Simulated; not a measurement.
# Si3Ru: a trial structure relaxed

Where does Si3Ru go from the start given, A15 type (Pm-3n, No. 223)?

Program: an electronic-structure code. Level of theory: DFT PBE, scalar-relativistic, plane waves, PAW. These are calculated values, not measurements.

### 1 The starting structure

Symmetry: Pm-3n, No. 223, cubic system. Conventional cell: a = 4.925 Å, b = 4.925 Å, c = 4.925 Å, α = 90.00°, β = 90.00°, γ = 90.00°. Si (site symmetry -4m2) has 2 Si at 2.46 Å and 4 Ru at 2.75 Å as nearest neighbours. Ru (site symmetry m-3) is surrounded by 12 Si at 2.75 Å.

Coordinates:

```xyz
8
Lattice="4.9252 0.0000 0.0000 0.0000 4.9252 0.0000 0.0000 0.0000 4.9252" Properties=species:S:1:pos:R:3 pbc="T T T"
Si    0.0000    2.4626    1.2313
Si    0.0000    2.4626    3.6939
Si    1.2313    0.0000    2.4626
Si    3.6939    0.0000    2.4626
Si    2.4626    3.6939    0.0000
Si    2.4626    1.2313    0.0000
Ru    0.0000    0.0000    0.0000
Ru    2.4626    2.4626    2.4626
```

### 2 A first look at the start

The input, input.yaml:

```yaml
crystal:
  lattice:
    - [4.9251539949, 0.0, 0.0]
    - [0.0, 4.9251539949, 0.0]
    - [0.0, 0.0, 4.9251539949]
  atoms:
    - { symbol: Si, position: [0.0, 0.5, 0.25] }
    - { symbol: Si, position: [0.0, 0.5, 0.75] }
    - { symbol: Si, position: [0.25, 0.0, 0.5] }
    - { symbol: Si, position: [0.75, 0.0, 0.5] }
    - { symbol: Si, position: [0.5, 0.75, 0.0] }
    - { symbol: Si, position: [0.5, 0.25, 0.0] }
    - { symbol: Ru, position: [0.0, 0.0, 0.0] }
    - { symbol: Ru, position: [0.5, 0.5, 0.5] }
basis:
  ecutwfc: 420
kpoints:
  mp_grid: { grid: [4, 4, 4] }
hamiltonian:
  xc: pbe
scf:
  occupations: { method: gaussian, width: 0.1 }
  lower_state_search: "off"
output:
  forces: true
  stress: true
  eigenvalues: true
```

The run is started by

```bash
$ dft run input.yaml --threads 1 --pin off --max-ram 2560MiB --backend cpu --events-out ev --progress --plain --runs-dir out
```

Standard output, cut to the lines that bear on the results:

```text
Warning: RAYON_NUM_THREADS=1 ignored (pool sized by the plan → 1); use --threads N
[...]
Pseudopotentials: kind: paw
Pseudopotential: Si, paw, valence charge 4, recommended cutoff 420 eV (normal), Si.paw
Pseudopotential: Ru, paw, valence charge 16, recommended cutoff 420 eV (normal), Ru.paw
Functional definition: PBE
[...]
Crystal: 8 atoms, lattice volume = 119.470 Å³
Basis set: ecut = 420 eV, 2325 PW (Γ), exchange–correlation on 72×72×72 points (8 copies of the dense FFT grid, shifted against one another)
Bands: 36, of which v1, the nominal top of the filled ones, is band 28 counted from 1 (27 counted from 0)
Symmetry: 48 space group operations
Space group: Pm-3n (ITA 223), of the structure as read, at distance tolerance 4.9e-5 Å
k-points: 10 of 64
[...]
SCF iter   1: F=—  HF=-15571.244589 eV  |F-HF|=—  |Δ(HF+E_count)|=         —  Δρ=4.21e-3  dr2=2.24e-2  ethr=1.77e-3  ⟨swp⟩=6.1  Hψ=1517  notcnv=0
[...]
SCF iter   7: F=-15571.243794 eV  HF=-15571.243794 eV  |F-HF|=4.60e-9  |Δ(HF+E_count)|=   8.17e-9  Δρ=1.54e-6  dr2=5.35e-9  ethr=1.79e-10  ⟨swp⟩=7.2  Hψ=1274  notcnv=0
[...]
SCF converged after 7 iterations
Free energy (F): -15571.243794 eV
[...]
E sigma→0 (E₀):  -15571.222095 eV
Entropy (-TS):   -0.043399 eV (-5.425 meV/atom)
Fermi energy:    13.047189 eV
[...]
--- Forces (eV/Å), atoms counted from 1 ---
  atom   1  Si    -0.00000000     0.00000000     0.00000000
  atom   2  Si    -0.00000000     0.00000000     0.00000000
  atom   3  Si     0.00000000     0.00000000     0.00000000
  atom   4  Si    -0.00000000    -0.00000000     0.00000000
  atom   5  Si    -0.00000000    -0.00000000     0.00000000
  atom   6  Si     0.00000000     0.00000000     0.00000000
  atom   7  Ru     0.00000000     0.00000000     0.00000000
  atom   8  Ru     0.00000000     0.00000000     0.00000000
[...]
--- Stress (GPa, compression-positive) ---
      -11.438122       0.000000       0.000000
        0.000000     -11.438122       0.000000
        0.000000       0.000000     -11.438122
  P = ⅓ Tr σ = -11.4381 GPa (-114.381 kbar)
--- Band table (eV; the first three rows and the last of 10) ---
[...]
```

Wall time 1.4 s (1 thread of Intel Xeon 6975P-C (Granite Rapids), shared host); peak memory 0.4 GiB.

The probe gives pressure -11.4 GPa, largest force 0.00 eV/Å, gap on this mesh none (metal). Stress or forces are large, so a loose relaxation on a coarse mesh comes first.

### 3 Rough relaxation on the coarse mesh

Edit input.yaml of step 2 so:

```diff
@@ -27 +27,6 @@
   eigenvalues: true
+relax:
+  adjacent_minimum: "off"
+  f_tol: 0.04
+  max_steps: 70
+  cell: { stress_tol: 0.4 }
```

The run is started by

```bash
$ dft run input.yaml --threads 1 --pin off --max-ram 2560MiB --backend cpu --events-out ev --progress --plain --runs-dir out
```

Standard output:

```text
Warning: RAYON_NUM_THREADS=1 ignored (pool sized by the plan → 1); use --threads N
Engine: dft, x86_64-unknown-linux-gnu
[... 4 set-up lines as earlier in the session ...]
  parameter kappa = 0.804
  parameter beta = 0.06672455060314922
  exchange = pbe_x(kappa = kappa, mu = beta*pi^2/3)
  correlation = pbe_c(beta = beta)
Crystal: 8 atoms, lattice volume = 119.470 Å³
Basis set: ecut = 420 eV, 2325 PW (Γ), exchange–correlation on 72×72×72 points (8 copies of the dense FFT grid, shifted against one another)
Bands: 36, of which v1, the nominal top of the filled ones, is band 28 counted from 1 (27 counted from 0)
[... 2 set-up lines as earlier in the session ...]
k-points: 10 of 64
Non-local potential: Si, projectors of the file, l = 0: 2, l = 1: 2, l = 2: 2
Non-local potential: Ru, projectors of the file, l = 0: 3, l = 1: 2, l = 2: 2, l = 3: 1
PAW form: soft (Blöchl's): semilocal exchange-correlation on the pseudo side does not see the compensation charge
PAW one-centre angular grid: Si, 110 points (default); XC on 64 Gauss nodes
PAW one-centre angular grid: Ru, 590 points (default); XC on 64 Gauss nodes
Initial density: superposition of atomic densities (neutral atoms: chi_scale 0, normalization atom), corrected by the library's trained network
Initial wavefunctions: pseudopotential atomic-orbital guess
Functional: x = pbe(κ = 0.804, μ = 0.2195149727645171), c = pbe(β = 0.06672455060314922)
SCF iter   1: F=—  HF=-15571.244589 eV  |F-HF|=—  |Δ(HF+E_count)|=         —  Δρ=4.21e-3  dr2=2.24e-2  ethr=1.77e-3  ⟨swp⟩=6.1  Hψ=1517  notcnv=0
preconditioner: auto → Kerker (q_TF=auto, 2.405 Å⁻¹)  [metal: Δε(μ)=0.012 eV  Ē_g=6.557 eV  σ=0.100 eV  W_gap=0.07  n_scr=26 (ndim 8)  ℏωp=21.5 eV  f_vac=0.000  D(μ)=8.32/eV (n_scr^D=80)]
SCF iter   2: F=—  HF=-15571.244309 eV  |F-HF|=—  |Δ(HF+E_count)|=   2.80e-4  Δρ=2.43e-3  dr2=8.15e-3  ethr=3.99e-5  ⟨swp⟩=1.3  Hψ=462  notcnv=0
SCF iter   3: F=—  HF=-15571.243791 eV  |F-HF|=—  |Δ(HF+E_count)|=   5.18e-4  Δρ=6.75e-4  dr2=7.27e-4  ethr=1.46e-5  ⟨swp⟩=2.1  Hψ=440  notcnv=0
SCF iter   4: F=—  HF=-15571.243716 eV  |F-HF|=—  |Δ(HF+E_count)|=   7.57e-5  Δρ=1.25e-4  dr2=1.37e-5  ethr=1.30e-6  ⟨swp⟩=2.0  Hψ=444  notcnv=0
SCF iter   5: F=—  HF=-15571.243794 eV  |F-HF|=—  |Δ(HF+E_count)|=   7.87e-5  Δρ=3.57e-5  dr2=1.81e-6  ethr=2.44e-8  ⟨swp⟩=2.2  Hψ=561  notcnv=0
SCF iter   6: F=—  HF=-15571.243794 eV  |F-HF|=—  |Δ(HF+E_count)|=   1.85e-7  Δρ=8.29e-6  dr2=1.13e-7  ethr=3.23e-9  ⟨swp⟩=1.4  Hψ=383  notcnv=0
SCF iter   7: F=-15571.243794 eV  HF=-15571.243794 eV  |F-HF|=4.60e-9  |Δ(HF+E_count)|=   8.17e-9  Δρ=1.54e-6  dr2=5.35e-9  ethr=1.79e-10  ⟨swp⟩=7.2  Hψ=1274  notcnv=0
SCF 1 converged in 7 iterations: F = -15571.243794 eV  dr2 = 5.35e-9
relax step   1: F+E_penalty+E_count = -15571.24379410 eV  Δ(F+E_penalty+E_count) = +0.000e0 eV  max|allowed force component| = 1.538e-16 eV/Å  Δτ_max = 0.0000 Å  P = -11.438 GPa  Ω = 119.470 Å³  (7 SCF iters, dr2 threshold 1.00e-7 eV, accepted)
Crystal: 8 atoms, lattice volume = 106.866 Å³
Basis set: ecut = 420 eV, 2103 PW (Γ), exchange–correlation on 72×72×72 points (8 copies of the dense FFT grid, shifted against one another)
Initial density: handed on by an earlier stage of this run
Initial wavefunctions: those handed on with the density
iter 1 solved again at ethr=8.44e-4 eV; its pass at ethr=3.10e-3 eV (dr2=4.72e-1 eV) is discarded
SCF iter   1: F=—  HF=-15571.708447 eV  |F-HF|=—  |Δ(HF+E_count)|=         —  Δρ=1.58e-2  dr2=4.83e-1  ethr=8.44e-4  ⟨swp⟩=1.0  Hψ=1882  notcnv=0
preconditioner: auto → Kerker (q_TF=auto, 2.450 Å⁻¹)  [metal: Δε(μ)=0.061 eV  Ē_g=7.241 eV  σ=0.100 eV  W_gap=0.32  n_scr=26 (ndim 8)  ℏωp=22.7 eV  f_vac=0.000  D(μ)=7.95/eV (n_scr^D=80)]
SCF iter   2: F=—  HF=-15571.650865 eV  |F-HF|=—  |Δ(HF+E_count)|=   5.76e-2  Δρ=6.63e-3  dr2=8.45e-2  ethr=8.44e-4  ⟨swp⟩=2.0  Hψ=398  notcnv=0
SCF iter   3: F=—  HF=-15571.638091 eV  |F-HF|=—  |Δ(HF+E_count)|=   1.28e-2  Δρ=1.44e-3  dr2=1.84e-3  ethr=1.51e-4  ⟨swp⟩=1.9  Hψ=407  notcnv=0
SCF iter   4: F=—  HF=-15571.637735 eV  |F-HF|=—  |Δ(HF+E_count)|=   3.56e-4  Δρ=1.73e-4  dr2=2.79e-5  ethr=3.28e-6  ⟨swp⟩=2.8  Hψ=659  notcnv=0
SCF iter   5: F=—  HF=-15571.637810 eV  |F-HF|=—  |Δ(HF+E_count)|=   7.56e-5  Δρ=2.49e-5  dr2=5.78e-7  ethr=4.97e-8  ⟨swp⟩=2.5  Hψ=627  notcnv=0
SCF iter   6: F=-15571.637810 eV  HF=-15571.637810 eV  |F-HF|=9.84e-10  |Δ(HF+E_count)|=   8.26e-8  Δρ=4.58e-6  dr2=1.58e-8  ethr=1.03e-9  ⟨swp⟩=3.4  Hψ=1557  notcnv=0
SCF 2 converged in 6 iterations: F = -15571.637810 eV  dr2 = 1.58e-8
relax step   2: F+E_penalty+E_count = -15571.63781033 eV  Δ(F+E_penalty+E_count) = -3.940e-1 eV  max|allowed force component| = 1.411e-16 eV/Å  Δτ_max = 0.0000 Å  P = +3.009 GPa  Ω = 106.866 Å³  energy of the carried Pulay correction = +2.636e-3 eV  (6 SCF iters, dr2 threshold 8.00e-7 eV, accepted)
Crystal: 8 atoms, lattice volume = 109.266 Å³
iter 1 solved again at ethr=3.75e-5 eV; its pass at ethr=3.10e-3 eV (dr2=2.10e-2 eV) is discarded
SCF iter   1: F=—  HF=-15571.658885 eV  |F-HF|=—  |Δ(HF+E_count)|=         —  Δρ=3.38e-3  dr2=2.31e-2  ethr=3.75e-5  ⟨swp⟩=1.0  Hψ=1688  notcnv=0
preconditioner: auto → Resta (q_TF=auto, 2.441 Å⁻¹)  ε∞=11.0  [insulator: Δε(μ)=0.174 eV  Ē_g=7.107 eV  σ=0.100 eV  W_gap=0.57  n_scr=26 (ndim 8)  ℏωp=22.5 eV  f_vac=0.000  D(μ)=9.53/eV (n_scr^D=122)  ε∞_Penn≈11.0]
SCF iter   2: F=—  HF=-15571.656076 eV  |F-HF|=—  |Δ(HF+E_count)|=   2.81e-3  Δρ=1.35e-3  dr2=3.62e-3  ethr=3.75e-5  ⟨swp⟩=1.3  Hψ=365  notcnv=0
SCF iter   3: F=—  HF=-15571.655536 eV  |F-HF|=—  |Δ(HF+E_count)|=   5.39e-4  Δρ=2.90e-4  dr2=7.17e-5  ethr=6.47e-6  ⟨swp⟩=2.2  Hψ=461  notcnv=0
SCF iter   4: F=—  HF=-15571.655597 eV  |F-HF|=—  |Δ(HF+E_count)|=   6.09e-5  Δρ=3.72e-5  dr2=7.51e-7  ethr=1.28e-7  ⟨swp⟩=2.2  Hψ=623  notcnv=0
iter 5 did not close the SCF: its close was put off for the readings that it lacked (scf_convergence_deferred on its scf_iter line)
SCF iter   5: F=-15571.655597 eV  HF=-15571.655597 eV  |F-HF|=5.08e-8  |Δ(HF+E_count)|=   2.06e-8  Δρ=9.32e-6  dr2=8.65e-8  ethr=1.34e-9  ⟨swp⟩=1.7  Hψ=439  notcnv=0
SCF iter   6: F=-15571.655597 eV  HF=-15571.655597 eV  |F-HF|=3.46e-10  |Δ(HF+E_count)|=   1.01e-8  Δρ=1.38e-6  dr2=1.36e-9  ethr=1.54e-10  ⟨swp⟩=2.3  Hψ=1145  notcnv=0
SCF 3 converged in 6 iterations: F = -15571.655597 eV  dr2 = 1.36e-9
relax step   3: F+E_penalty+E_count = -15571.65559737 eV  Δ(F+E_penalty+E_count) = -1.779e-2 eV  max|allowed force component| = 2.752e-16 eV/Å  Δτ_max = 0.0000 Å  P = -0.494 GPa  Ω = 109.266 Å³  energy of the carried Pulay correction = +2.111e-3 eV  (6 SCF iters, dr2 threshold 8.00e-7 eV, accepted)
Crystal: 8 atoms, lattice volume = 108.914 Å³
iter 1 solved again at ethr=8.26e-7 eV; its pass at ethr=3.10e-3 eV (dr2=4.63e-4 eV) is discarded
SCF iter   1: F=—  HF=-15571.656216 eV  |F-HF|=—  |Δ(HF+E_count)|=         —  Δρ=4.88e-4  dr2=4.76e-4  ethr=8.26e-7  ⟨swp⟩=2.1  Hψ=1614  notcnv=0
preconditioner: auto → Kerker (q_TF=auto, 2.442 Å⁻¹)  [metal: Δε(μ)=0.029 eV  Ē_g=7.125 eV  σ=0.100 eV  W_gap=0.16  n_scr=26 (ndim 8)  ℏωp=22.5 eV  f_vac=0.000  D(μ)=9.39/eV (n_scr^D=122)]
SCF iter   2: F=—  HF=-15571.656238 eV  |F-HF|=—  |Δ(HF+E_count)|=   2.14e-5  Δρ=2.00e-4  dr2=8.00e-5  ethr=8.26e-7  ⟨swp⟩=1.1  Hψ=362  notcnv=0
SCF iter   3: F=—  HF=-15571.656225 eV  |F-HF|=—  |Δ(HF+E_count)|=   1.28e-5  Δρ=4.53e-5  dr2=2.52e-6  ethr=1.43e-7  ⟨swp⟩=1.8  Hψ=392  notcnv=0
iter 4 did not close the SCF: its close was put off for the readings that it lacked (scf_convergence_deferred on its scf_iter line)
SCF iter   4: F=-15571.656224 eV  HF=-15571.656224 eV  |F-HF|=2.01e-8  |Δ(HF+E_count)|=   4.73e-7  Δρ=6.04e-6  dr2=3.54e-8  ethr=4.50e-9  ⟨swp⟩=2.3  Hψ=514  notcnv=0
iter 5 did not close the SCF: its close was put off for the readings that it lacked (scf_convergence_deferred on its scf_iter line)
SCF iter   5: F=-15571.656224 eV  HF=-15571.656224 eV  |F-HF|=3.98e-9  |Δ(HF+E_count)|=   6.12e-9  Δρ=1.70e-6  dr2=4.68e-9  ethr=6.33e-11  ⟨swp⟩=2.0  Hψ=606  notcnv=0
SCF iter   6: F=-15571.656224 eV  HF=-15571.656224 eV  |F-HF|=9.09e-12  |Δ(HF+E_count)|=  5.93e-10  Δρ=1.97e-7  dr2=3.51e-11  ethr=8.35e-12  ⟨swp⟩=1.3  Hψ=853  notcnv=0
SCF 4 converged in 6 iterations: F = -15571.656224 eV  dr2 = 3.51e-11
relax step   4: F+E_penalty+E_count = -15571.65622435 eV  Δ(F+E_penalty+E_count) = -6.270e-4 eV  max|allowed force component| = 2.238e-16 eV/Å  Δτ_max = 0.0000 Å  P = -0.006 GPa  Ω = 108.914 Å³  energy of the carried Pulay correction = +2.188e-3 eV  (6 SCF iters, dr2 threshold 6.09e-7 eV, accepted)
Basis set: ecut = 420 eV, 2103 PW (Γ), exchange–correlation on 64×64×64 points (8 copies of the dense FFT grid, shifted against one another)
Initial wavefunctions: pseudopotential atomic-orbital guess (no wavefunctions were taken with the density)
iter 1 solved again at ethr=1.38e-6 eV; its pass at ethr=3.10e-3 eV (dr2=7.73e-4 eV) is discarded
SCF iter   1: F=—  HF=-15571.653970 eV  |F-HF|=—  |Δ(HF+E_count)|=         —  Δρ=1.66e-4  dr2=4.87e-6  ethr=1.38e-6  ⟨swp⟩=2.6  Hψ=2241  notcnv=0
preconditioner: auto → Kerker (q_TF=auto, 2.442 Å⁻¹)  [metal: Δε(μ)=0.026 eV  Ē_g=7.125 eV  σ=0.100 eV  W_gap=0.14  n_scr=26 (ndim 8)  ℏωp=22.5 eV  f_vac=0.000  D(μ)=9.41/eV (n_scr^D=122)]
SCF iter   2: F=—  HF=-15571.654066 eV  |F-HF|=—  |Δ(HF+E_count)|=   9.67e-5  Δρ=8.44e-5  dr2=1.12e-6  ethr=8.70e-9  ⟨swp⟩=2.0  Hψ=580  notcnv=0
SCF iter   3: F=—  HF=-15571.654067 eV  |F-HF|=—  |Δ(HF+E_count)|=   8.78e-7  Δρ=9.80e-6  dr2=1.34e-8  ethr=2.01e-9  ⟨swp⟩=2.1  Hψ=628  notcnv=0
iter 4 did not close the SCF: its close was put off for the readings that it lacked (scf_convergence_deferred on its scf_iter line)
SCF iter   4: F=-15571.654067 eV  HF=-15571.654067 eV  |F-HF|=1.13e-10  |Δ(HF+E_count)|=   2.00e-8  Δρ=9.31e-7  dr2=5.80e-10  ethr=2.39e-11  ⟨swp⟩=2.0  Hψ=637  notcnv=0
iter 5 did not close the SCF: its close was put off for the readings that it lacked (scf_convergence_deferred on its scf_iter line)
SCF iter   5: F=-15571.654067 eV  HF=-15571.654067 eV  |F-HF|=1.82e-12  |Δ(HF+E_count)|=  1.58e-10  Δρ=9.72e-8  dr2=6.83e-12  ethr=1.04e-12  ⟨swp⟩=2.1  Hψ=533  notcnv=0
SCF iter   6: F=-15571.654067 eV  HF=-15571.654067 eV  |F-HF|=5.46e-12  |Δ(HF+E_count)|=  3.64e-12  Δρ=1.13e-8  dr2=1.04e-13  ethr=1.00e-12  ⟨swp⟩=2.3  Hψ=834  notcnv=0
SCF 5 converged in 6 iterations: F = -15571.654067 eV  dr2 = 1.04e-13
relax step   5: F+E_penalty+E_count = -15571.65406729 eV  Δ(F+E_penalty+E_count) = +2.157e-3 eV  max|allowed force component| = 2.128e-16 eV/Å  Δτ_max = 0.0000 Å  P = -0.004 GPa  Ω = 108.914 Å³  stress off target by 4.04e-3 GPa  SCF on the basis re-selected at this cell (its energy is not comparable with the rows above)  (6 SCF iters)
basis re-selected at this cell: Δ(F+E_penalty+E_count) = +2.157e-3 eV, ΔP = +0.001 GPa vs the last step (what re-selecting the basis moved, of the pressure what is left beyond the Pulay correction that the steps carried, after the strain that the cell walked since its last selection, with what the two solves' SCF thresholds leave and, on support functions, any second-order correction that the steps lacked; it is no measure of the basis error at this ecutwfc). The dense FFT grid was sized anew with the basis: this SCF ran on 32×32×32 points, the steps before it on 36×36×36, so part of this shift can come from that change (see relax.cell in the input reference). This SCF's stress stands 4.04e-3 GPa from its target on what of the cell is left free (relax.cell.stress_tol is 4.00e-1 GPa) and its largest allowed force component is 2.13e-16 eV/Å (relax.f_tol is 4.00e-2 eV/Å): within both
SCF converged after 6 iterations
Free energy (F): -15571.654067 eV
Harris-Foulkes:  -15571.654067 eV  (|F-HF|=5.46e-12)
Internal energy: -15571.607005 eV  (E = F + TS)
E sigma→0 (E₀):  -15571.630536 eV
Entropy (-TS):   -0.047063 eV (-5.883 meV/atom)
Fermi energy:    14.732394 eV
--- Per-component energies (eV) ---
  E_band       = -184.875392
  E_kinetic    = 1286.514748
  E_local      = -4156.590787  (includes V_loc(G=0)·N_el)
  E_nonlocal   = 839.742724
  E_hartree    = 1536.659317
  E_xc         = -720.352844
  E_vxc        = -769.884031  (∫ρ·V_xc dr)
  E_paw        = -9997.147330  (= ΣΔE_a)
  E_vpaw       = -457.976370  (= ΣTr[D̂ρ^β])
  E_aug_tail   = -0.000295  (compensation charges beyond the density's cutoff)
  E_ewald      = -4360.432538
  E_smearing   = -0.047063  (= −TS)
  E_closure    = -0.000000  (closes the sum)
  Σ components = -15571.654067   (vs F -15571.654067, Δ=0.00e0)
--- Forces (eV/Å), atoms counted from 1 ---
  atom   1  Si    -0.00000000    -0.00000000     0.00000000
  atom   2  Si     0.00000000     0.00000000    -0.00000000
  atom   3  Si    -0.00000000     0.00000000     0.00000000
  atom   4  Si    -0.00000000    -0.00000000    -0.00000000
  atom   5  Si    -0.00000000    -0.00000000     0.00000000
  atom   6  Si     0.00000000    -0.00000000    -0.00000000
  atom   7  Ru     0.00000000     0.00000000     0.00000000
  atom   8  Ru     0.00000000    -0.00000000     0.00000000
  max |Σ_I F_I| component: 8.33e-17 eV/Å
--- Stress (GPa, compression-positive) ---
       -0.004042       0.000000       0.000000
        0.000000      -0.004042       0.000000
        0.000000       0.000000      -0.004042
  P = ⅓ Tr σ = -0.0040 GPa (-0.040 kbar)
--- Band table (eV; the first three rows and the last of 10) ---
  k-point 0: bands = ["-58.1540", "-58.1535", "-28.2055", "-28.2055", "-28.2055", "-28.1994", "-28.1994", "-28.1994", "0.6100", "4.7885", "4.7885", "7.6431", "7.6431", "7.6431", "9.1867", "9.1867", "9.5365", "10.0269", "10.0269", "10.0269", "12.1196", "12.1196", "12.1196", "12.4719", "12.4719", "12.4719", "14.7333", "14.7333", "14.9795", "14.9795", "14.9795", "15.1141", "15.1141", "18.6351", "18.6351", "18.6351"]
  k-point 1: bands = ["-58.1539", "-58.1536", "-28.2052", "-28.2046", "-28.2046", "-28.2008", "-28.2002", "-28.2002", "1.0172", "3.8020", "5.1557", "7.8007", "7.8007", "7.8233", "7.9446", "9.2533", "9.2533", "9.5229", "10.2755", "10.7436", "11.7387", "12.1390", "12.4361", "12.4361", "13.6821", "13.6821", "13.7295", "14.3939", "14.3939", "14.6969", "14.6993", "15.8613", "16.8063", "18.2240", "18.2240", "18.4023"]
  k-point 2: bands = ["-58.1537", "-58.1537", "-28.2035", "-28.2035", "-28.2024", "-28.2024", "-28.2023", "-28.2023", "2.1753", "2.1753", "6.2318", "6.2318", "8.2808", "8.2808", "8.3729", "8.3729", "9.2675", "9.2675", "10.8038", "10.8038", "10.9430", "10.9430", "13.2543", "13.2543", "13.3118", "13.3118", "14.4451", "14.4451", "15.8422", "15.8422", "15.9236", "15.9236", "16.7464", "16.7464", "17.6635", "17.6635"]
  k-point 9: bands = ["-58.1537", "-58.1537", "-28.2034", "-28.2034", "-28.2034", "-28.2034", "-28.2034", "-28.2034", "4.7277", "4.7277", "4.7277", "4.7277", "4.7277", "4.7277", "7.8407", "7.8407", "11.1920", "11.1920", "11.1920", "11.1920", "12.2593", "12.2593", "12.2593", "12.2593", "12.2593", "12.2593", "16.7762", "16.7762", "16.7762", "16.7762", "16.7762", "16.7762", "17.5833", "17.5833", "17.5833", "17.5833"]
--- Relaxed structure (4 steps of the walk, 4 accepted, 1 SCFs on fresh bases) ---
  F+E_penalty+E_count = -15571.65406729 eV   max|allowed force component| = 2.128e-16 eV/Å   (the final SCF, on the basis selected at the relaxed cell)
  cell:  # Å, volume = 108.9138 Å³
    - [4.7755972916979825, -6.269303204385534e-34, -2.7284007545485834e-34]
    - [-3.371380491190364e-33, 4.7755972916979825, -3.2098832406453924e-35]
    - [-2.7284007545485834e-34, -3.2098832406453924e-35, 4.7755972916979825]
  atoms:
    - { symbol: Si, position: [1.036254776583854e-33, 0.5, 0.25] }
    - { symbol: Si, position: [1.0362547765838541e-33, 0.5, 0.7500000000000001] }
    - { symbol: Si, position: [0.25, 7.128324917538301e-35, 0.5] }
    - { symbol: Si, position: [0.7500000000000001, -3.8492954554706834e-34, 0.5] }
    - { symbol: Si, position: [0.5, 0.7500000000000001, 6.35439249791986e-35] }
    - { symbol: Si, position: [0.5, 0.25, 1.938904377570419e-34] }
    - { symbol: Ru, position: [-5.116100626530349e-34, -8.444010030889661e-34, 3.7474622423629943e-35] }
    - { symbol: Ru, position: [0.5, 0.5, 0.5] }
```

Wall time 7.9 s (1 thread of Intel Xeon 6975P-C (Granite Rapids), shared host); peak memory 0.41 GiB.

The steps of the relaxation:

| step | energy from step 1 (eV/cell) | largest force component (eV/Å) | pressure (GPa) | volume (Å³) |
| --- | --- | --- | --- | --- |
| 1 | 0.0000 | 0.0000 | -11.44 | 119.47 |
| 2 | -0.3940 | 0.0000 | 3.01 | 106.87 |
| 3 | -0.4118 | 0.0000 | -0.49 | 109.27 |
| 4 | -0.4124 | 0.0000 | -0.01 | 108.91 |
| 5 | -0.4103 | 0.0000 | 0.00 | 108.91 |

Step 1 is the start. Step 5 repeats the geometry before it on a plane-wave basis chosen anew for that cell, so its energy need not be comparable with the rows above.

|  | before | after | change |
| --- | --- | --- | --- |
| a (Å) | 4.925 | 4.776 | -3.0 % |
| b (Å) | 4.925 | 4.776 | -3.0 % |
| c (Å) | 4.925 | 4.776 | -3.0 % |
| volume (Å³/atom) | 14.93 | 13.61 | -8.8 % |
| shortest distance (Å) | 2.463 | 2.388 | -3.0 % |
| space group (0.01 Å) | Pm-3n | Pm-3n | same |

Forces and stress were held to the start's 48 operations: a distortion of lower symmetry was not tested.

(Part 1 of 2 ends here.)
